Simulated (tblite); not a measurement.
**GFN2-xTB run of Si2H2OF2 (SMILES F[Si]1(F)O[SiH2]1)**

What is the vertical ionisation energy of Si2H2OF2 at GFN2-xTB? Input form: an ASE script.

The results are computed with tblite 0.8.0.

21 further runs of the same task are left out: 21 set aside as unsound or not needed.

### 1 The structure to begin with

Si2H2OF2: 7 atoms, total charge 0, spin state singlet. As SMILES, `F[Si]1(F)O[SiH2]1`. The shape is that of a PBE0-D4/def2-TZVP optimisation.

Bond lengths: F1–Si2 1.578 Å, Si2–F3 1.578 Å, Si2–O4 1.648 Å, Si2–Si5 2.174 Å, O4–Si5 1.718 Å, Si5–H6 1.482 Å, Si5–H7 1.482 Å. Some angles: F1–Si2–F3 105.1°, F1–Si2–O4 114.7°, F1–Si2–Si5 127.3°, F3–Si2–O4 114.7°, F3–Si2–Si5 127.3°, O4–Si2–Si5 51.2°, Si2–O4–Si5 80.4°, Si2–Si5–O4 48.4°, Si2–Si5–H6 124.7°, Si2–Si5–H7 124.7°.

### 2 Energy and forces at GFN2-xTB

File calc.py:

```python
import json
import numpy as np
from ase import Atoms
from ase.units import Bohr
from tblite.ase import TBLite
from ase.units import Hartree
from ase.units import Debye

atoms = Atoms(["F", "Si", "F", "O", "Si", "H", "H"], positions=Bohr * np.array([
    [0.801622, -3.046427, 3.200818],
    [0.071621, -1.938859, 0.529312],
    [-0.366985, -4.323693, -1.207724],
    [2.085313, 0.147210, -0.608681],
    [-0.575989, 2.000464, -0.439928],
    [-0.382292, 4.136233, 1.360603],
    [-1.517072, 2.896572, -2.920572],
]))
start = atoms.get_positions()

atoms.calc = TBLite(
    method="GFN2-xTB",
    multiplicity=1,
    accuracy=0.1,
    spin_polarization=1.0,
)
print(f"E: {atoms.get_potential_energy() / Hartree:.6f} Eh")
print(f"Dipole: {np.linalg.norm(atoms.get_dipole_moment()) / Debye:.4f} D")
for a, q in zip(atoms, atoms.get_charges()):
    print(f"{a.symbol}{a.index + 1} {q:+.4f}")
print("Forces (eV/angstrom):")
for a, F in zip(atoms, atoms.get_forces()):
    print(f"{a.symbol:<2} {F[0]:11.6f} {F[1]:11.6f} {F[2]:11.6f}")
json.dump(dict(energy=atoms.get_potential_energy(), forces=atoms.get_forces().tolist(), dipole=atoms.get_dipole_moment().tolist(), charges=atoms.get_charges().tolist(),
               symbols=atoms.get_chemical_symbols(), start=start.tolist(), final=atoms.positions.tolist()), open("results.json", "w"))
```

Run with:

```sh
python calc.py
```

The program printed:

```text
------------------------------------------------------------
  cycle        total energy    energy error   density error
------------------------------------------------------------
      1     -17.78201642235  -1.7865012E+01   3.3996976E-01
      2     -18.12890979651  -3.4689337E-01   1.1957679E-01
      3     -18.12448759953   4.4221970E-03   5.6259822E-02
      4     -18.11895395021   5.5336493E-03   5.9142602E-02
      5     -18.14038449909  -2.1430549E-02   1.5617319E-02
      6     -18.14117232852  -7.8782943E-04   6.7149127E-03
      7     -18.14113386716   3.8461359E-05   3.4780468E-03
      8     -18.14116767515  -3.3807988E-05   2.4348921E-03
      9     -18.14118652893  -1.8853778E-05   8.4694493E-04
     10     -18.14118945704  -2.9281112E-06   1.5986390E-04
     11     -18.14118942894   2.8098615E-08   1.1862567E-04
     12     -18.14118946820  -3.9255475E-08   4.7555029E-05
     13     -18.14118947628  -8.0781959E-09   7.1363608E-06
     14     -18.14118947630  -2.0797586E-11   3.9781770E-06
     15     -18.14118947637  -7.0052408E-11   1.1281812E-06
------------------------------------------------------------

 total:                                   0.010 sec
E: -18.141189 Eh
Dipole: 3.1068 D
F1 -0.2324
Si2 +0.5956
F3 -0.2324
O4 -0.5034
Si5 +0.4822
H6 -0.0548
H7 -0.0548
Forces (eV/angstrom):
F     0.292484   -0.287903    0.295216
Si   -0.812562   -0.504549    0.360095
F     0.159867   -0.431588   -0.205222
O     0.705500    0.237822   -0.255922
Si   -0.805501    1.745898   -0.293844
H     0.160931   -0.454758   -0.210850
H     0.299281   -0.304923    0.310527
```

It took 0.31 s on 1 thread of Intel Xeon at 2.70GHz, shared host.

### 3 The doublet cation, same level

File script.py:

```python
import json
import numpy as np
from ase import Atoms
from ase.units import Bohr
from tblite.ase import TBLite
from ase.units import kcal, mol as mol_
from ase.units import Debye

atoms = Atoms(["F", "Si", "F", "O", "Si", "H", "H"], positions=Bohr * np.array([
    [0.801622, -3.046427, 3.200818],
    [0.071621, -1.938859, 0.529312],
    [-0.366985, -4.323693, -1.207724],
    [2.085313, 0.147210, -0.608681],
    [-0.575989, 2.000464, -0.439928],
    [-0.382292, 4.136233, 1.360603],
    [-1.517072, 2.896572, -2.920572],
]))
start = atoms.get_positions()

atoms.calc = TBLite(
    method="GFN2-xTB",
    charge=1,
    multiplicity=2,
    accuracy=0.1,
    spin_polarization=1.0,
    verbosity=0,
)
print(f"Potential energy: {atoms.get_potential_energy() / (kcal / mol_):.6f} kcal/mol")
print(f"Dipole: {np.linalg.norm(atoms.get_dipole_moment()) / Debye:.4f} D")
print("Charges:", np.round(atoms.get_charges(), 4))
print("Forces (eV/angstrom):")
for a, F in zip(atoms, atoms.get_forces()):
    print(f"{a.symbol:<2} {F[0]:11.6f} {F[1]:11.6f} {F[2]:11.6f}")
json.dump(dict(energy=atoms.get_potential_energy(), forces=atoms.get_forces().tolist(), dipole=atoms.get_dipole_moment().tolist(), charges=atoms.get_charges().tolist(),
               symbols=atoms.get_chemical_symbols(), start=start.tolist(), final=atoms.positions.tolist()), open("results.json", "w"))
```

Run with:

```sh
python script.py
```

The program printed:

```text
Potential energy: -11076.685705 kcal/mol
Dipole: 4.3454 D
Charges: [-0.1015  0.7063 -0.1015 -0.3133  0.6202  0.095   0.095 ]
Forces (eV/angstrom):
F    -0.327299    0.371966   -0.494949
Si    1.759185   -4.342097    0.789965
F    -0.109288    0.611437    0.327247
O    -1.529560   -0.005607    0.406998
Si    0.205402    4.530895   -1.368417
H    -0.008606   -0.592875    0.134532
H     0.010166   -0.573719    0.204623
```

Wall time 0.27 s (1 thread of Intel Xeon at 2.70GHz, shared host).

### 4 What came out

Level: GFN2-xTB.

```
                                          quantity         value
                    singlet Si2H2OF2: total energy  -18.14119 Eh
                   singlet Si2H2OF2: dipole moment        3.11 D
        singlet Si2H2OF2: largest force on an atom    1.945 eV/Å
                      doublet cation: total energy  -17.65182 Eh
          doublet cation: largest force on an atom    4.751 eV/Å
vertical ionisation energy (to the doublet cation)     13.316 eV
```

In words: The vertical ionisation energy comes to 13.32 eV (1285 kJ/mol). The largest force (singlet Si2H2OF2) is 1.95 eV/Å: the shape isn't a stationary point for this species at this level. No empirical shift is applied, and without it xTB methods put this difference several eV too high. Mulliken charges (singlet Si2H2OF2) run from -0.50 on O4 to +0.60 on Si2. Mulliken charges (doublet cation) run from -0.31 on O4 to +0.71 on Si2.
